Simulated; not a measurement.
Debugging an atomisation energy of ClGeH2O, SMILES [OH][GeH][Cl] (the DFT code, driven from Python).

Script `tae_clgeh2o.py`:
```python
# -*- coding: utf-8 -*-
'''Energy to split ClGeH2O into its atoms.'''

from collections import Counter

import dft as az
from ase import Atoms


def single_point(molecule, charge=0, unpaired=0):
    calc = molecule.calculation().functional('CAM-B3LYP')
    if charge:
        calc = calc.charge(charge)
    if unpaired:
        calc = calc.spin('collinear', total=unpaired)
    report = calc.run(threads=1, backend='cpu').report
    if report['published_state_doubts']:
        print('  doubts:', report['published_state_doubts'])
    return report['free_energy_ev']


def main():
    atoms = Atoms(['O', 'Ge', 'Cl', 'H', 'H'], positions=[
        (-0.9954, -0.3668, -0.7064),
        (0.1763, 0.001, 0.5441),
        (1.6897, -1.5119, 0.4488),
        (-1.6362, 0.4132, -0.614),
        (0.8154, 1.3908, 0.2861),
    ])
    clgeh2o = az.Crystal.molecule_from_ase(atoms)

    # Hund ground states
    unpaired = {'O': 2, 'Ge': 2, 'Cl': 1, 'H': 1}
    counts = Counter(site.symbol for site in clgeh2o.cartesian_sites)
    atom_energy = {s: single_point(az.Crystal.molecule().atom(s, (0, 0, 0)), 0, unpaired[s]) for s in counts}
    whole = single_point(clgeh2o, 0, 1)
    for s, e in atom_energy.items():
        print(f'{s:2s} x{counts[s]}  {e:14.5f} eV')
    print(f'ClGeH2O: {whole:.5f} eV')
    split = sum(counts[s] * e for s, e in atom_energy.items()) - whole
    print(f'atomisation energy (no zero-point term): {split:.3f} eV, {split / sum(counts.values()):.3f} eV an atom')


if __name__ == '__main__':
    main()
```

```console
$ python tae_clgeh2o.py
Traceback (most recent call last):
  File "tae_clgeh2o.py", line 45, in <module>
    main()
    ~~~~^^
  File "tae_clgeh2o.py", line 35, in main
    atom_energy = {s: single_point(az.Crystal.molecule().atom(s, (0, 0, 0)), 0, unpaired[s]) for s in counts}
                      ~~~~~~~~~~~~^^^^^^^^^^^^^^^^^^^^^^^^^^^^^^^^^^^^^^^^^^^^^^^^^^^^^^^^^^
  File "tae_clgeh2o.py", line 16, in single_point
    report = calc.run(threads=1, backend='cpu').report
             ~~~~~~~~^^^^^^^^^^^^^^^^^^^^^^^^^^
  ...
dft.RefusalError: crystal.periodic: [false, false, false] — plane waves serve no molecule in free space; run it in a periodic box (the manual's SCF settings, § Molecules in a box). Leave crystal.periodic out and type crystal.lattice, kpoints, scf.occupations.method, an open shell's moments and, for an ion, output.charged_corrections. Or set basis.gaussian
```
(Library frames cut from the traceback.)

What is wrong, and how is it mended?

The fault: no basis is stated. The correction:

```diff
--- before
+++ after
@@ -10,3 +10,3 @@
 def single_point(molecule, charge=0, unpaired=0):
-    calc = molecule.calculation().functional('CAM-B3LYP')
+    calc = molecule.calculation().basis(gaussian='cc-pVDZ').functional('CAM-B3LYP')
     if charge:
```

With that change:

```console
$ python tae_clgeh2o.py
O  x1     -2042.07574 eV
Ge x1    -56518.32195 eV
Cl x1    -12521.51903 eV
H  x2       -13.54839 eV
ClGeH2O: -71123.09622 eV
atomisation energy (no zero-point term): 14.083 eV, 2.817 eV an atom
```

Caveats:
- Total energies depend on the basis set; only differences at equal settings carry meaning.
- The geometry is a force-field or estimated start, not a minimum of this method, and the basis set is short of its limit. All parts are taken at fixed geometry, without zero-point energy.
- The run takes the species as open-shell (spin multiplicity 2), which needn't be its ground state.
- For Al to Cl the sets with a tight d function, cc-pV(X+d)Z, are usual.
- The whole script took 6.1 s on 1 thread of Arm Neoverse V2, with other jobs on the host, peak memory 0.29 GiB.
